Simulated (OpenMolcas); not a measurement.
# A workflow on InPH6 (SMILES [PH3+][InH3-])

Aim: a single-point energy (HF/ANO-RCC-MB), then the energy (CASSCF(2,2)/ANO-RCC-VDZP), then the energy along one coordinate (CASPT2(2,2)/ANO-RCC-VDZP), then the energy along one coordinate (SC-NEVPT2(2,2)/ANO-RCC-VDZP), then an energy scan (MC-PDFT[tPBE](2,2)/ANO-RCC-VDZP) of InPH6. 

Program for the calculation: OpenMolcas 26.06.

## 1. The system as given

The species is InPH6 (8 atoms), meant as a singlet with charge 0. SMILES: `[PH3+][InH3-]`. The coordinates come from a PBE0-D4/def2-TZVP relaxation.

Bond lengths: P1–In2 2.782 Å, P1–H3 1.411 Å, P1–H4 1.411 Å, P1–H5 1.411 Å, In2–H6 1.731 Å, In2–H7 1.731 Å, In2–H8 1.731 Å. Some angles: P1–In2–H6 95.3°, P1–In2–H7 95.1°, P1–In2–H8 95.2°, In2–P1–H3 119.8°, In2–P1–H4 119.6°, In2–P1–H5 119.7°, H6–In2–H7 119.2°, H6–In2–H8 119.2°, H7–In2–H8 119.2°, H3–P1–H4 97.6°.

## 2. The energy at HF/ANO-RCC-MB (DKH2) (run 1)

Contents of mol.xyz:

```xyz
8

P     -0.593300     0.062600    -1.026600
In     0.822000    -0.099900     1.362800
H     -1.997500    -0.077200    -1.021800
H     -0.318900    -0.855700    -2.062100
H     -0.526800     1.240500    -1.800800
H      0.023300     1.240800     2.111900
H      2.376100     0.140700     0.638900
H      0.307400    -1.708800     1.741800
```

Contents of step1.inp:

```
&GATEWAY
Coord = mol.xyz
Basis = ANO-RCC-MB
Group = NoSym
&SEWARD
&SCF
PrOrbitals = 0
&LOCALISATION
Occupied
Freeze
Pipek-Mezey
&LOCALISATION
FileOrb = $Project.LocOrb
Virtual
Pipek-Mezey
```

Run with:

```console
$ export MOLCAS_MEM=1860
$ pymolcas step1.inp > step1.log
```

Output:

```text
--- Start Module: gateway ---
[...]
--- Stop Module: gateway /rc=_RC_ALL_IS_WELL_ ---
[...]
      Basis functions           42
[...]
       Convergence after   7 Iterations
[...]
::    Total SCF energy                              -6221.9398610816
[...]
      Total spin, S                                     0.0000000000
[...]
      Total electronic charge=   70.000000
      Total            charge=   -0.000000
[...]
      Dipole Moment (debye):
      Origin of the operator (angstrom)=    0.4998   -0.0629    0.8188
                   X= -2.0158E+00               Y=  2.2984E-01               Z= -3.4061E+00           Total=  3.9646E+00
      Quadrupole Moment (debye*angstrom):
[...]
--- Start Module: localisation ---
[...]
--- Stop Module: localisation /rc=_RC_ALL_IS_WELL_ ---
--- Start Module: localisation ---
[...]
--- Stop Module: localisation /rc=_RC_ALL_IS_WELL_ ---
[...]
```

Run time: 7.2 s. Hardware: 1 thread of AMD EPYC 7R43 (Zen 3), shared host; peak memory 0.41 GiB.

## 3. The energy at CASSCF(2,2)/ANO-RCC-VDZP (DKH2, RICD fitting) (run 2)

mol.xyz is that of step 2.

Contents of step2.inp:

```
&GATEWAY
 Coord = mol.xyz
 Basis = ANO-RCC-MB
 Group = NoSym

&SEWARD

&RASSCF
 FileOrb = $CurrDir/step1.LocOrb
 Alter = 2
 1 29 35
 1 36 42
 Spin = 1
 Nactel = 2 0 0
 Inactive = 34
 Ras2 = 2
 OrbListing = Nothing
>>> COPY $Project.RunFile RUNFIL1
>>> COPY $Project.RasOrb INPORB

&GATEWAY
 Coord = mol.xyz
 Basis = ANO-RCC-VDZP
 Group = NoSym
 RICD

&SEWARD
>>> COPY $Project.RunFile RUNFIL2

&EXPBAS

&RASSCF
 FileOrb = $Project.ExpOrb
 Spin = 1
 Nactel = 2 0 0
 Inactive = 34
 Ras2 = 2
 OrbListing = Nothing
```

Run with:

```console
$ export MOLCAS_MEM=1860
$ pymolcas step2.inp > step2.log
```

Output:

```text
--- Start Module: gateway ---
[...]
      Basis functions           42
[...]
      Number of active orbitals                  2
[...]
      Spin quantum number                      0.0
[...]
      Active orbitals                            2
[...]
      Number of CSFs                             3
[...]
      Number of root(s) required                 1
[...]
      Convergence after  9 iterations
[...]
      printout of CI-coefficients larger than  0.05 for root  1
      energy=   -6221.954837
      conf/sym  11     Coeff  Weight
             1  20   0.99337 0.98678
             3  02  -0.11496 0.01322
      Natural orbitals and occupation numbers for root  1
      sym 1:   1.973568   0.026432
      ************************************************************************************************************************
      *                                                    Final results                                                     *
[...]
::    RASSCF root number  1 Total energy:  -6221.95483709
[...]
      Basis functions           91
[...]
      Convergence after 15 iterations
[...]
      Natural orbitals and occupation numbers for root  1
      sym 1:   1.980232   0.019768
      ************************************************************************************************************************
      *                                                    Final results                                                     *
[...]
::    RASSCF root number  1 Total energy:  -6222.09925460
[...]
      Total electronic charge=   70.000000
      Total            charge=   -0.000000
[...]
      Dipole Moment (debye):
      Origin of the operator (angstrom)=    0.4998   -0.0629    0.8188
                   X= -2.0719E+00               Y=  2.3142E-01               Z= -3.4487E+00           Total=  4.0299E+00
      Quadrupole Moment (debye*angstrom):
[...]
```

It took 29 s on 1 thread of AMD EPYC 7R43 (Zen 3), shared host; peak memory 0.41 GiB.

## 4. An energy scan at CASPT2(2,2)/ANO-RCC-VDZP (DKH2, RICD fitting, ipea shift 0.25 Eh, pt2 variant SS) (run 3)

Contents of step3.input:

```
* H6InP CASPT2
>>> COPY $CurrDir/step2.RasOrb $Project.RasOrb
>>> ForEach K in (1, 2, 3, 4, 5, 6, 7, 8, 9)
&GATEWAY
COORD=$CurrDir/point$K.xyz
BASIS=ANO-RCC-VDZP
GROUP=NoSym
RICD
&SEWARD
&RASSCF
FILEORB=$Project.RasOrb
SPIN=1
NACTEL=2 0 0
INACTIVE=34
RAS2=2
ORBLISTING=Nothing
&CASPT2
IMAGINARY=0.2
FROZEN=23
>>> EndDo
```

Run with:

```console
$ export MOLCAS_MEM=1860
$ pymolcas step3.input > step3.log
```

Output:

```text
[...]
      Basis functions           91
[...]
      Number of active orbitals                  2
[...]
      Spin quantum number                      0.0
[...]
      Active orbitals                            2
[...]
      Number of CSFs                             3
[...]
      Number of root(s) required                 1
[...]
      Convergence after 10 iterations
[...]
      printout of CI-coefficients larger than  0.05 for root  1
      energy=   -6222.086729
      conf/sym  11     Coeff  Weight
             1  20   0.99674 0.99349
             3  02  -0.08068 0.00651
      Natural orbitals and occupation numbers for root  1
      sym 1:   1.986981   0.013019
      ************************************************************************************************************************
      *                                                    Final results                                                     *
[...]
::    RASSCF root number  1 Total energy:  -6222.08672898
[...]
::    CASPT2 Root  1     Total energy:  -6222.63534151
[...]
      Convergence after 10 iterations
[...]
      Natural orbitals and occupation numbers for root  1
      sym 1:   1.980242   0.019758
      ************************************************************************************************************************
      *                                                    Final results                                                     *
[...]
      Convergence after 13 iterations
[...]
      Convergence after 14 iterations
[...]
      Convergence after 14 iterations
[...]
::    RASSCF root number  1 Total energy:  -6221.97119903
[...]
::    CASPT2 Root  1     Total energy:  -6222.51273994
[...]
      Convergence after 11 iterations
[...]
::    RASSCF root number  1 Total energy:  -6221.96840365
[...]
      Reference weight:           0.86346
[...]
::    CASPT2 Root  1     Total energy:  -6222.50943758
[...]
```

Run time: 3.9 min. Hardware: 1 thread of AMD EPYC 7R43 (Zen 3), shared host; peak memory 0.38 GiB.

The scan, from its lowest point:

| H3–P1 (Å) | energy (kJ/mol) |
| --- | --- |
| 1.270 | 30.9 |
| 1.411 | 0.0 |
| 1.552 | 14.3 |
| 1.764 | 72.9 |
| 2.046 | 165.1 |
| 2.399 | 258.0 |
| 2.822 | 321.6 |
| 3.387 | 352.8 |
| 4.233 | 361.5 |

## 5. An energy scan at SC-NEVPT2(2,2)/ANO-RCC-VDZP (DKH2, RICD fitting, pt2 variant SC-NEVPT2) (run 4)

Contents of step4.input:

```
>>> COPY $CurrDir/step2.RasOrb $Project.RasOrb
>>> ForEach K in (1, 2, 3, 4, 5, 6, 7, 8, 9)
&gateway
coord
$CurrDir/point$K.xyz
basis
ANO-RCC-VDZP
group
NoSym
ricd
&seward
&rasscf
fileorb
$Project.RasOrb
spin
1
nactel
2 0 0
inactive
34
ras2
2
orblisting
Nothing
&caspt2
sc-nevpt2
frozen
23
>>> EndDo
```

Run with:

```console
$ export MOLCAS_MEM=1860
$ pymolcas step4.input > step4.log
```

Output:

```text
--- Start Module: gateway ---
[...]
      Basis functions           91
[...]
      Number of active orbitals                  2
[...]
      Spin quantum number                      0.0
[...]
      Active orbitals                            2
[...]
      Number of CSFs                             3
[...]
      Number of root(s) required                 1
[...]
      Convergence after 10 iterations
[...]
      printout of CI-coefficients larger than  0.05 for root  1
      energy=   -6222.086729
      conf/sym  11     Coeff  Weight
             1  20   0.99674 0.99349
             3  02  -0.08068 0.00651
      Natural orbitals and occupation numbers for root  1
      sym 1:   1.986981   0.013019
      ************************************************************************************************************************
      *                                                    Final results                                                     *
[...]
::    RASSCF root number  1 Total energy:  -6222.08672898
[...]
::    SC-NEVPT2 Root  1     Total energy:  -6222.63023471
[...]
      Convergence after 10 iterations
[...]
      Natural orbitals and occupation numbers for root  1
      sym 1:   1.980242   0.019758
      ************************************************************************************************************************
      *                                                    Final results                                                     *
[...]
      Convergence after 13 iterations
[...]
      Convergence after 14 iterations
[...]
      Convergence after 14 iterations
[...]
::    RASSCF root number  1 Total energy:  -6221.97119903
[...]
::    SC-NEVPT2 Root  1     Total energy:  -6222.51196615
[...]
      Convergence after 11 iterations
[...]
::    RASSCF root number  1 Total energy:  -6221.96840365
[...]
::    SC-NEVPT2 Root  1     Total energy:  -6222.50880489
[...]
```

It took 3.4 min on 1 thread of AMD EPYC 7R43 (Zen 3), shared host; peak memory 0.38 GiB.

The scan, from its lowest point:

| H3–P1 (Å) | energy (kJ/mol) |
| --- | --- |
| 1.270 | 33.3 |
| 1.411 | 0.0 |
| 1.552 | 12.5 |
| 1.764 | 68.9 |
| 2.046 | 159.3 |
| 2.399 | 251.2 |
| 2.822 | 313.9 |
| 3.387 | 343.8 |
| 4.233 | 352.1 |

## 6. The energy along one coordinate at MC-PDFT[tPBE](2,2)/ANO-RCC-VDZP (DKH2, RICD fitting) (run 5)

Contents of step5.input:

```
* H6InP MC-PDFT
>>> EXPORT MOLCAS_PRINT=2
>>> COPY $CurrDir/step2.RasOrb $Project.RasOrb
>>> ForEach K in (1, 2, 3, 4, 5, 6, 7, 8, 9)
&GATEWAY
Coord
$CurrDir/point$K.xyz
Basis
ANO-RCC-VDZP
Group
NoSym
RICD
&SEWARD
&RASSCF
FileOrb
$Project.RasOrb
Spin
1
Nactel
2 0 0
Inactive
34
Ras2
2
OrbListing
Nothing
&MCPDFT
KSDFT
T:PBE
>>> EndDo
```

Run with:

```console
$ export MOLCAS_MEM=1860
$ pymolcas step5.input > step5.log
```

Output:

```text
--- Start Module: gateway ---
[...]
      Basis functions           91
[...]
      Number of active orbitals                  2
[...]
      Spin quantum number                      0.0
[...]
      Active orbitals                            2
[...]
      Number of CSFs                             3
[...]
      Number of root(s) required                 1
[...]
      Convergence after 10 iterations
[...]
      printout of CI-coefficients larger than  0.05 for root  1
      energy=   -6222.086729
      conf/sym  11     Coeff  Weight
             1  20   0.99674 0.99349
             3  02  -0.08068 0.00651
      Natural orbitals and occupation numbers for root  1
      sym 1:   1.986981   0.013019
      ************************************************************************************************************************
      *                                                    Final results                                                     *
[...]
::    RASSCF root number  1 Total energy:  -6222.08672898
[...]
::    MCPDFT root number  1 Total energy:  -6224.90881030
[...]
      Convergence after 10 iterations
[...]
      Natural orbitals and occupation numbers for root  1
      sym 1:   1.980242   0.019758
      ************************************************************************************************************************
      *                                                    Final results                                                     *
[...]
      Convergence after 13 iterations
[...]
      Convergence after 14 iterations
[...]
      Convergence after 14 iterations
[...]
::    RASSCF root number  1 Total energy:  -6221.97119903
[...]
::    MCPDFT root number  1 Total energy:  -6224.77929941
[...]
      Convergence after 11 iterations
[...]
::    RASSCF root number  1 Total energy:  -6221.96840365
[...]
::    MCPDFT root number  1 Total energy:  -6224.77643744
[...]
```

It took 3.3 min on 1 thread of AMD EPYC 7R43 (Zen 3), shared host; peak memory 0.38 GiB.

The scan, from its lowest point:

| H3–P1 (Å) | energy (kJ/mol) |
| --- | --- |
| 1.270 | 32.6 |
| 1.411 | 0.0 |
| 1.552 | 12.9 |
| 1.764 | 70.2 |
| 2.046 | 164.1 |
| 2.399 | 264.5 |
| 2.822 | 337.6 |
| 3.387 | 372.6 |
| 4.233 | 380.1 |

## 7. Summary of results

| quantity | value |
| --- | --- |
| run 1, HF/ANO-RCC-MB: total energy | -6221.93986 Eh |
| run 1, HF/ANO-RCC-MB: dipole moment | 3.96 D |
| run 1, HF/ANO-RCC-MB: HOMO energy | -10.83 eV |
| run 1, HF/ANO-RCC-MB: LUMO energy | 2.61 eV |
| run 1, HF/ANO-RCC-MB: HOMO–LUMO gap | 13.44 eV |
| run 2, CASSCF(2,2)/ANO-RCC-VDZP: total energy | -6222.09925 Eh |
| run 2, CASSCF(2,2)/ANO-RCC-VDZP: dipole moment (CASSCF density) | 4.03 D |
| run 3, CASPT2(2,2)/ANO-RCC-VDZP: lowest energy of the scan | -6222.64712 Eh |
| run 4, SC-NEVPT2(2,2)/ANO-RCC-VDZP: lowest energy of the scan | -6222.64293 Eh |
| run 5, MC-PDFT[tPBE](2,2)/ANO-RCC-VDZP: lowest energy of the scan | -6224.92122 Eh |

In words: Mulliken charges (run 1, HF/ANO-RCC-MB) run from -0.12 on P1 to +0.25 on In2.
